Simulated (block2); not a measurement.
# H2Se (hydrogen selenide): DMRG/ANO-RCC-MB

What is the vertical electron affinity of H2Se (hydrogen selenide) at DMRG/ANO-RCC-MB? 

The results are computed with block2 0.5.4.

4 further runs of the same task are left out: 1 that didn't finish, 3 set aside as unsound or not needed. Runs told in other sessions of the task aren't counted.

## Step 1: The structure to begin with

The species is H2Se (3 atoms), meant as a singlet with charge 0. As SMILES, `[SeH2]`. Geometry: relaxed at PBE0-D4/def2-TZVP.

Bond lengths: Se1–H2 1.467 Å, Se1–H3 1.467 Å. Angles: H2–Se1–H3 91.2°.

## Step 2: A single-point energy at DMRG/ANO-RCC-MB

prepare.py

```python
from pyscf import ao2mo, cc, dft, gto, mcscf, mp, scf
from pyscf.tools import fcidump

geom = """
Se
H 1 1.466828
H 1 1.466823 2 91.17752
"""
mol = gto.M(
    atom=geom,
    basis="ano-rcc-mb",
    charge=0,
    verbose=3,
)
print("nao: %d" % (mol.nao))
mf = scf.RHF(mol)
mf.conv_tol = 1e-10
mf.max_cycle = 200
mf.kernel()
if not mf.converged:
    mf = mf.newton().run(mf.mo_coeff, mf.mo_occ)
print("reference energy: %.10f" % (mf.e_tot))
ref = mf
pt = mp.MP2(ref, frozen=9).run()
mycc = cc.CCSD(ref, frozen=9)
mycc.max_cycle = 150
mycc.kernel()
print(f"E(MP2): {pt.e_tot:.10f}")
if mycc.converged:
    print(f"E(CCSD): {mycc.e_tot:.10f}")
    print(f"E(CCSD(T)): {mycc.e_tot + mycc.ccsd_t():.10f}")
    print(f"T1: {mycc.get_t1_diagnostic():.4f}")
ks = dft.RKS(mol, xc="camb3lyp").set(conv_tol=1e-9, verbose=3).run()
if ks.converged:
    print("E(CAM-B3LYP): %.8f" % (ks.e_tot))
ks = dft.RKS(mol, xc="m06l").set(conv_tol=1e-9, verbose=3).run()
if ks.converged:
    print("E(M06-L): %.8f" % (ks.e_tot))
ks = dft.RKS(mol, xc="m062x").set(conv_tol=1e-9, verbose=3).run()
if ks.converged:
    print(f"E(M06-2X): {ks.e_tot:.8f}")
ks = dft.RKS(mol, xc="pbe0").set(conv_tol=1e-9, verbose=3).run()
if ks.converged:
    print(f"E(PBE0): {ks.e_tot:.8f}")
occ_no, mo = mcscf.addons.make_natural_orbitals(cc.CCSD(mf, frozen=9).run())
mf.mo_coeff = mo
cas = mcscf.CASCI(mf, 11, 18)
h1, ecore = cas.get_h1eff()
fcidump.from_integrals("FCIDUMP", h1, cas.get_h2eff(), 11, 18, nuc=ecore, ms=0)
ci = mcscf.CASCI(mf, 11, (9, 9))
ci.fix_spin_(ss=0)
ci.fcisolver.conv_tol = 1e-10
ci.fcisolver.max_cycle = 200
ci.kernel()
print("exact diagonalisation: %.10f" % (ci.e_tot))
```

dmrg.conf

```
sym c1
orbitals FCIDUMP
nelec 18
spin 0
irrep 1
occ 2 2 2 2 2 2 2 2 2 0 0
cbias 0.3
schedule
0 12 1E-07 1E-03
2 25 1E-07 1E-04
4 50 1E-07 1E-04
7 100 1E-07 1E-05
10 100 1E-08 0.0
end
maxiter 16
sweep_tol 1E-06
fiedler
mem 2g
num_thrds 1
prefix ./tmp
outputlevel 2
onepdm
```

Run with:

```console
$ python prepare.py && block2main dmrg.conf
```

Output:

```text
$ python prepare.py
nao: 20
converged SCF energy = -2382.26073174028
reference energy: -2382.2607317403
E(RMP2) = -2382.28484021977  E_corr = -0.0241084794920393
E(SCS-RMP2) = -2382.28957754161  E_corr = -0.0288458013257469
E(CCSD) = -2382.297244909445  E_corr = -0.03651316916461856
E(MP2): -2382.2848402198
E(CCSD): -2382.2972449094
CCSD(T) correction = -3.22923410692091e-05
E(CCSD(T)): -2382.2972772018
T1: 0.0030
converged SCF energy = -2384.23473575337
E(CAM-B3LYP): -2384.23473575
converged SCF energy = -2383.9983897974
E(M06-L): -2383.99838980
converged SCF energy = -2384.18957328044
E(M06-2X): -2384.18957328
converged SCF energy = -2383.80604077354
E(PBE0): -2383.80604077
E(CCSD) = -2382.297244909445  E_corr = -0.03651316916461856
CASCI E = -2382.29728974529  E(CI) = -145.620600395232  S^2 = 0.0000000
exact diagonalisation: -2382.2972897453

$ block2main dmrg.conf

********************************** INPUT START **********************************
sym                                                             c1
orbitals                                                   FCIDUMP
nelec                                                           18
spin                                                             0
irrep                                                            1
occ                                          2 2 2 2 2 2 2 2 2 0 0
cbias                                                          0.3
maxiter                                                         16
sweep_tol                                                    1E-06
fiedler
mem                                                             2g
num_thrds                                                        1
prefix                                                       ./tmp
[... 51 lines left out ...]
 --> Site =    1-   2 .. Mmps =   10 Ndav =  21 E =  -2381.7153934030 Error = 0.00e+00 FLOPS = 1.49e+08 Tdav = 0.00 T = 0.01
[... 19 lines left out ...]
 <-- Site =    7-   8 .. Mmps =   12 Ndav =   2 E =  -2382.2971451265 Error = 2.21e-16 FLOPS = 6.93e+07 Tdav = 0.00 T = 0.01
[... 19 lines left out ...]
 --> Site =    3-   4 .. Mmps =   25 Ndav =   3 E =  -2382.2972782746 Error = 3.40e-07 FLOPS = 4.78e+08 Tdav = 0.00 T = 0.01
[... 19 lines left out ...]
 <-- Site =    5-   6 .. Mmps =   25 Ndav =   2 E =  -2382.2972888832 Error = 7.33e-12 FLOPS = 4.94e+08 Tdav = 0.00 T = 0.01
[... 19 lines left out ...]
 --> Site =    5-   6 .. Mmps =   50 Ndav =   1 E =  -2382.2972897281 Error = 7.83e-10 FLOPS = 7.50e+08 Tdav = 0.00 T = 0.03
[... 19 lines left out ...]
 <-- Site =    3-   4 .. Mmps =   50 Ndav =   1 E =  -2382.2972897418 Error = 5.07e-11 FLOPS = 9.27e+08 Tdav = 0.00 T = 0.02
[... 19 lines left out ...]
 --> Site =    7-   8 .. Mmps =   50 Ndav =   1 E =  -2382.2972897380 Error = 1.19e-13 FLOPS = 4.52e+08 Tdav = 0.00 T = 0.01
[... 19 lines left out ...]
 <-- Site =    1-   2 .. Mmps =   45 Ndav =   1 E =  -2382.2972897380 Error = 8.83e-15 FLOPS = 6.09e+08 Tdav = 0.00 T = 0.01
[... 19 lines left out ...]
 --> Site =    9-  10 .. Mmps =   10 Ndav =   1 E =  -2382.2972897380 Error = 2.23e-16 FLOPS = 2.26e+08 Tdav = 0.00 T = 0.01
[... 28 lines left out ...]
 --> Site =    0-   1 .. Mmps =    3 Ndav =   1 E =  -2382.2972897380 Error = 0.00e+00 FLOPS = 2.60e+08 Tdav = 0.00 T = 0.00
[... 3 lines left out ...]
 --> Site =    4-   5 .. Mmps =   28 Ndav =   2 E =  -2382.2972897436 Error = 2.43e-14 FLOPS = 1.10e+09 Tdav = 0.00 T = 0.02
 --> Site =    5-   6 .. Mmps =   36 Ndav =   1 E =  -2382.2972897436 Error = 2.14e-15 FLOPS = 7.97e+08 Tdav = 0.00 T = 0.02
 --> Site =    6-   7 .. Mmps =   29 Ndav =   2 E =  -2382.2972897451 Error = 2.16e-16 FLOPS = 7.88e+08 Tdav = 0.00 T = 0.01
 --> Site =    7-   8 .. Mmps =   17 Ndav =   1 E =  -2382.2972897451 Error = 1.01e-15 FLOPS = 4.07e+08 Tdav = 0.00 T = 0.01
 --> Site =    8-   9 .. Mmps =    8 Ndav =   1 E =  -2382.2972897451 Error = 5.79e-15 FLOPS = 1.15e+08 Tdav = 0.00 T = 0.01
 --> Site =    9-  10 .. Mmps =    3 Ndav =   1 E =  -2382.2972897451 Error = 1.23e-21 FLOPS = 1.88e+07 Tdav = 0.00 T = 0.00
[... 9 lines left out ...]
DMRG Energy = -2382.297289745094986
[... 29 lines left out ...]
Expectation | Direction = backward | BRA bond dimension =   82 | KET bond dimension =   82
 <-- Site =    9-  10 .. Nterms =            4 Error =  0.000000000000/ 0.000000000000 FLOPS = 1.73e+06 Tmult = 0.00 T = 0.00
 <-- Site =    8-   9 .. Nterms =            5 Error =  0.000000000000/ 0.000000000000 FLOPS = 1.69e+07 Tmult = 0.00 T = 0.00
 <-- Site =    7-   8 .. Nterms =            7 Error =  0.000000000000/ 0.000000000000 FLOPS = 1.06e+08 Tmult = 0.00 T = 0.00
 <-- Site =    6-   7 .. Nterms =            9 Error =  0.000000000000/ 0.000000000000 FLOPS = 2.25e+08 Tmult = 0.00 T = 0.00
 <-- Site =    5-   6 .. Nterms =           11 Error =  0.000000000000/ 0.000000000000 FLOPS = 3.20e+08 Tmult = 0.00 T = 0.00
 <-- Site =    4-   5 .. Nterms =           13 Error =  0.000000000000/ 0.000000000000 FLOPS = 4.30e+08 Tmult = 0.00 T = 0.00
 <-- Site =    3-   4 .. Nterms =           15 Error =  0.000000000000/ 0.000000000000 FLOPS = 2.80e+08 Tmult = 0.00 T = 0.00
 <-- Site =    2-   3 .. Nterms =           17 Error =  0.000000000000/ 0.000000000000 FLOPS = 1.65e+08 Tmult = 0.00 T = 0.01
 <-- Site =    1-   2 .. Nterms =           19 Error =  0.000000000000/ 0.000000000000 FLOPS = 2.90e+07 Tmult = 0.00 T = 0.01
 <-- Site =    0-   1 .. Nterms =           21 Error =  0.000000000000/ 0.000000000000 FLOPS = 4.17e+07 Tmult = 0.00 T = 0.00
Time elapsed =      0.041
Time sweep =        0.041 | 438 KFLOP/SWP
 | Dmem = 39.7 KB (16%) | Imem = 4.58 KB (92%) | Hmem = 266 KB | Wmem = 6.45 KB | MaxBmem = 26.4 KB | MaxRmem = 33.2 KB
 | Tread = 0.001 | Twrite = 0.002 | Tfpread = 0.000 | Tfpwrite = 0.001 | data = 147 KB | cpsd = 109 KB | Tasync = 0.000
 | Trot = 0.002 | Tctr = 0.000 | Tint = 0.000 | Tmid = 0.000 | Tdctr = 0.000 | Tdiag = 0.001 | Tinfo = 0.003
 | Teff = 0.007 | Texpt = 0.004 | Tblk = 0.030 | Tmve = 0.010

NPDM Sorting | Nsites =    11 | Nmaxops =  2 | DotSite = 2 | SymbolFree = T | Compressed = T | LowMem = F | Mem = 968 B
 Site =     0 ..  T = 0.000
 Site =     1 ..  T = 0.000
 Site =     2 ..  T = 0.000
 Site =     3 ..  T = 0.000
 Site =     4 ..  T = 0.000
 Site =     5 ..  T = 0.000
 Site =     6 ..  T = 0.000
 Site =     7 ..  T = 0.000
 Site =     8 ..  T = 0.000
 Site =     9 ..  T = 0.000
Ttotal =      0.001

DMRG OCC =   2.000 2.000 2.000 2.000 2.000 1.999 1.997 1.972 1.965 0.038 0.029
```

Wall time 24 s (1 thread of Arm Neoverse N1, shared host); peak memory 0.19 GiB.

## Step 3: The doublet anion: a single-point energy at DMRG/ANO-RCC-MB

integrals.py

```python
from pyscf import ao2mo, cc, dft, gto, mcscf, mp, scf
from pyscf.tools import fcidump

geom = "mol.xyz"
mol = gto.M(
    atom=geom,
    basis="ano-rcc-mb",
    charge=-1,
    spin=1,
    verbose=4,
    max_memory=2000,
)
print("basis functions: %d" % (mol.nao))
mf = scf.ROHF(mol)
mf.conv_tol = 1e-10
mf.max_cycle = 200
mf.kernel()
if not mf.converged:
    mf = mf.newton().run(mf.mo_coeff, mf.mo_occ)
print(f"SCF energy: {mf.e_tot:.10f}")
# single-reference ladder for comparison
ref = scf.UHF(mol).run(mf.make_rdm1(), conv_tol=1e-10)
pt = mp.MP2(ref, frozen=9).run()
mycc = cc.CCSD(ref, frozen=9)
mycc.max_cycle = 150
mycc.kernel()
print("E(MP2): %.10f" % (pt.e_tot))
if mycc.converged:
    print(f"E(CCSD): {mycc.e_tot:.10f}")
    print(f"E(CCSD(T)): {mycc.e_tot + mycc.ccsd_t():.10f}")
# a few density functionals on the same geometry and basis
ks = dft.UKS(mol, xc="camb3lyp").set(conv_tol=1e-9, verbose=3).run(mf.make_rdm1())
if ks.converged:
    print(f"E(CAM-B3LYP): {ks.e_tot:.8f}")
ks = dft.UKS(mol, xc="m06l").set(conv_tol=1e-9, verbose=3).run(mf.make_rdm1())
if ks.converged:
    print(f"E(M06-L): {ks.e_tot:.8f}")
ks = dft.UKS(mol, xc="m062x").set(conv_tol=1e-9, verbose=3).run(mf.make_rdm1())
if ks.converged:
    print("E(M06-2X): %.8f" % (ks.e_tot))
ks = dft.UKS(mol, xc="pbe0").set(conv_tol=1e-9, verbose=3).run(mf.make_rdm1())
if ks.converged:
    print("E(PBE0): %.8f" % (ks.e_tot))
# natural orbitals of MP2 give a compact matrix product state
occ_no, mo = mcscf.addons.make_natural_orbitals(mp.MP2(mf.to_uhf(), frozen=9).run())
mf.mo_coeff = mo
# write the integrals of the correlated orbitals
cas = mcscf.CASCI(mf, 11, 19)
h1, ecore = cas.get_h1eff()
fcidump.from_integrals("FCIDUMP", h1, cas.get_h2eff(), 11, 19, nuc=ecore, ms=1)
# exact diagonalisation in the same space
ci = mcscf.CASCI(mf, 11, (10, 9))
ci.fix_spin_(ss=0.75)
ci.fcisolver.conv_tol = 1e-10
ci.fcisolver.max_cycle = 200
ci.kernel()
print(f"exact diagonalisation: {ci.e_tot:.10f}")
```

block.conf

```
sym c1
orbitals FCIDUMP
nelec 19
spin 1
irrep 1
occ 2 2 2 2 2 2 2 2 2 1 0
cbias 0.1
schedule
0 25 1E-07 1E-04
3 50 1E-07 1E-04
7 100 1E-07 1E-05
10 100 1E-08 0.0
end
maxiter 16
sweep_tol 1E-06
gaopt default
mem 1g
num_thrds 1
prefix ./tmp
outputlevel 2
onepdm
```

Run with:

```console
$ python integrals.py && block2main block.conf
```

Output:

```text
$ python integrals.py

[INPUT] verbose = 4
[INPUT] num. atoms = 3
[INPUT] num. electrons = 37
[INPUT] charge = -1
[INPUT] spin (= nelec alpha-beta = 2S) = 1
[INPUT] symmetry False subgroup None
[INPUT] Mole.unit = angstrom
[INPUT] Symbol           X                Y                Z      unit          X                Y                Z       unit  Magmom
[INPUT]  1 Se     0.560660000000  -0.274700000000   0.280190000000 AA    1.059493848999  -0.519107766418   0.529482362842 Bohr   0.0
[INPUT]  2 H      0.045430000000   1.091880000000   0.143880000000 AA    0.085850257839   2.063354160890   0.271893794802 Bohr   0.0
[INPUT]  3 H     -0.606090000000  -0.817190000000  -0.424060000000 AA   -1.145344106838  -1.544265291733  -0.801357260383 Bohr   0.0

nuclear repulsion = 24.7844452226509
number of shells = 5
number of NR pGTOs = 142
number of NR cGTOs = 20
basis = ano-rcc-mb
ecp = {}
CPU time:         0.94
basis functions: 20

******** <class 'pyscf.scf.rohf.ROHF'> ********
method = ROHF
initial guess = minao
damping factor = 0
level_shift factor = 0
DIIS = <class 'pyscf.scf.diis.CDIIS'>
diis_start_cycle = 1
diis_space = 8
diis_damp = 0
SCF conv_tol = 1e-10
SCF conv_tol_grad = None
SCF max_cycles = 200
direct_scf = True
direct_scf_tol = 1e-13
chkfile to save SCF result = tmpffcbnxho
max_memory 2000 MB (current use 119 MB)
num. doubly occ = 18  num. singly occ = 1
[... 70 lines left out ...]
converged SCF energy = -2382.03739265511  <S^2> = 0.77679289  2S+1 = 2.0266158
[... 182 lines left out ...]
 --> Site =    1-   2 .. Mmps =    9 Ndav =  13 E =  -2382.0002336567 Error = 0.00e+00 FLOPS = 2.68e+08 Tdav = 0.00 T = 0.01
[... 19 lines left out ...]
 <-- Site =    7-   8 .. Mmps =   12 Ndav =   1 E =  -2382.0634055174 Error = 7.25e-18 FLOPS = 1.39e+08 Tdav = 0.00 T = 0.01
[... 19 lines left out ...]
 --> Site =    3-   4 .. Mmps =   25 Ndav =   1 E =  -2382.0634062877 Error = 2.67e-08 FLOPS = 3.87e+08 Tdav = 0.00 T = 0.01
[... 19 lines left out ...]
 <-- Site =    5-   6 .. Mmps =   25 Ndav =   2 E =  -2382.0634061673 Error = 1.96e-15 FLOPS = 4.37e+08 Tdav = 0.00 T = 0.01
[... 19 lines left out ...]
 --> Site =    5-   6 .. Mmps =   50 Ndav =   1 E =  -2382.0634063337 Error = 2.23e-11 FLOPS = 4.85e+08 Tdav = 0.00 T = 0.02
[... 19 lines left out ...]
 <-- Site =    3-   4 .. Mmps =   44 Ndav =   1 E =  -2382.0634063337 Error = 1.29e-14 FLOPS = 4.72e+08 Tdav = 0.00 T = 0.01
[... 19 lines left out ...]
 --> Site =    7-   8 .. Mmps =   43 Ndav =   1 E =  -2382.0634063337 Error = 1.27e-14 FLOPS = 3.84e+08 Tdav = 0.00 T = 0.01
[... 19 lines left out ...]
 <-- Site =    1-   2 .. Mmps =   34 Ndav =   1 E =  -2382.0634063337 Error = 1.23e-14 FLOPS = 2.96e+08 Tdav = 0.00 T = 0.01
[... 19 lines left out ...]
 --> Site =    9-  10 .. Mmps =   15 Ndav =   1 E =  -2382.0634063337 Error = 5.73e-16 FLOPS = 1.48e+08 Tdav = 0.00 T = 0.01
[... 28 lines left out ...]
 --> Site =    0-   1 .. Mmps =    3 Ndav =   1 E =  -2382.0634063337 Error = 0.00e+00 FLOPS = 2.18e+08 Tdav = 0.00 T = 0.00
[... 3 lines left out ...]
 --> Site =    4-   5 .. Mmps =   18 Ndav =   1 E =  -2382.0634063410 Error = 3.53e-15 FLOPS = 4.21e+08 Tdav = 0.00 T = 0.01
 --> Site =    5-   6 .. Mmps =   18 Ndav =   2 E =  -2382.0634063462 Error = 2.44e-19 FLOPS = 4.17e+08 Tdav = 0.00 T = 0.02
 --> Site =    6-   7 .. Mmps =   16 Ndav =   1 E =  -2382.0634063462 Error = 8.71e-15 FLOPS = 2.65e+08 Tdav = 0.00 T = 0.01
 --> Site =    7-   8 .. Mmps =   14 Ndav =   1 E =  -2382.0634063462 Error = 2.88e-16 FLOPS = 1.82e+08 Tdav = 0.00 T = 0.01
 --> Site =    8-   9 .. Mmps =   10 Ndav =   1 E =  -2382.0634063462 Error = 2.23e-20 FLOPS = 1.12e+08 Tdav = 0.00 T = 0.01
 --> Site =    9-  10 .. Mmps =    4 Ndav =   1 E =  -2382.0634063462 Error = 1.37e-16 FLOPS = 4.58e+07 Tdav = 0.00 T = 0.00
[... 9 lines left out ...]
DMRG Energy = -2382.063406346192551
[... 29 lines left out ...]
Expectation | Direction = backward | BRA bond dimension =   51 | KET bond dimension =   51
 <-- Site =    9-  10 .. Nterms =            4 Error =  0.000000000000/ 0.000000000000 FLOPS = 4.32e+06 Tmult = 0.00 T = 0.00
 <-- Site =    8-   9 .. Nterms =            5 Error =  0.000000000000/ 0.000000000000 FLOPS = 2.06e+07 Tmult = 0.00 T = 0.00
 <-- Site =    7-   8 .. Nterms =            7 Error =  0.000000000000/ 0.000000000000 FLOPS = 4.72e+07 Tmult = 0.00 T = 0.00
 <-- Site =    6-   7 .. Nterms =            9 Error =  0.000000000000/ 0.000000000000 FLOPS = 9.51e+07 Tmult = 0.00 T = 0.00
 <-- Site =    5-   6 .. Nterms =           11 Error =  0.000000000000/ 0.000000000000 FLOPS = 1.31e+08 Tmult = 0.00 T = 0.00
 <-- Site =    4-   5 .. Nterms =           13 Error =  0.000000000000/ 0.000000000000 FLOPS = 1.11e+08 Tmult = 0.00 T = 0.00
 <-- Site =    3-   4 .. Nterms =           15 Error =  0.000000000000/ 0.000000000000 FLOPS = 1.24e+08 Tmult = 0.00 T = 0.00
 <-- Site =    2-   3 .. Nterms =           17 Error =  0.000000000000/ 0.000000000000 FLOPS = 1.16e+08 Tmult = 0.00 T = 0.00
 <-- Site =    1-   2 .. Nterms =           19 Error =  0.000000000000/ 0.000000000000 FLOPS = 9.34e+07 Tmult = 0.00 T = 0.00
 <-- Site =    0-   1 .. Nterms =           21 Error =  0.000000000000/ 0.000000000000 FLOPS = 4.66e+07 Tmult = 0.00 T = 0.00
Time elapsed =      0.031
Time sweep =        0.031 | 163 KFLOP/SWP
 | Dmem = 22.3 KB (9%) | Imem = 3.91 KB (92%) | Hmem = 150 KB | Wmem = 2.20 KB | MaxBmem = 13.6 KB | MaxRmem = 20.1 KB
 | Tread = 0.001 | Twrite = 0.001 | Tfpread = 0.000 | Tfpwrite = 0.000 | data = 71.1 KB | cpsd = 53.0 KB | Tasync = 0.000
 | Trot = 0.001 | Tctr = 0.000 | Tint = 0.000 | Tmid = 0.000 | Tdctr = 0.000 | Tdiag = 0.001 | Tinfo = 0.002
 | Teff = 0.006 | Texpt = 0.002 | Tblk = 0.023 | Tmve = 0.007

NPDM Sorting | Nsites =    11 | Nmaxops =  2 | DotSite = 2 | SymbolFree = T | Compressed = T | LowMem = F | Mem = 968 B
 Site =     0 ..  T = 0.000
 Site =     1 ..  T = 0.000
 Site =     2 ..  T = 0.000
 Site =     3 ..  T = 0.000
 Site =     4 ..  T = 0.000
 Site =     5 ..  T = 0.000
 Site =     6 ..  T = 0.000
 Site =     7 ..  T = 0.000
 Site =     8 ..  T = 0.000
 Site =     9 ..  T = 0.000
Ttotal =      0.001

DMRG OCC =   2.000 2.000 2.000 2.000 2.000 1.999 1.999 1.979 1.972 0.996 0.055
```

Wall time 30 s (1 thread of Arm Neoverse N1, shared host); peak memory 0.2 GiB.

## Step 4: Summary of results

Level: DMRG/ANO-RCC-MB, 9 core orbitals frozen.

```
                                              quantity           value
                  run 1, DMRG/ANO-RCC-MB: total energy  -2382.29729 Eh
run 1, DMRG/ANO-RCC-MB: T1 diagnostic of the CCSD step           0.003
                           doublet anion: total energy  -2382.06341 Eh
     vertical electron affinity (to the doublet anion)       -6.364 eV
```

In words: The anion lies 6.36 eV (147 kcal/mol) above the neutral: the electron isn't bound at this level, and such a value depends on the basis. Without diffuse functions anions come out too high. In a minimal basis such a difference can be off by several eV, whatever the method. The basis (run 1, DMRG/ANO-RCC-MB) was made for a relativistic Hamiltonian, but the run is non-relativistic. The basis (doublet anion) was made for a relativistic Hamiltonian, but the run is non-relativistic.
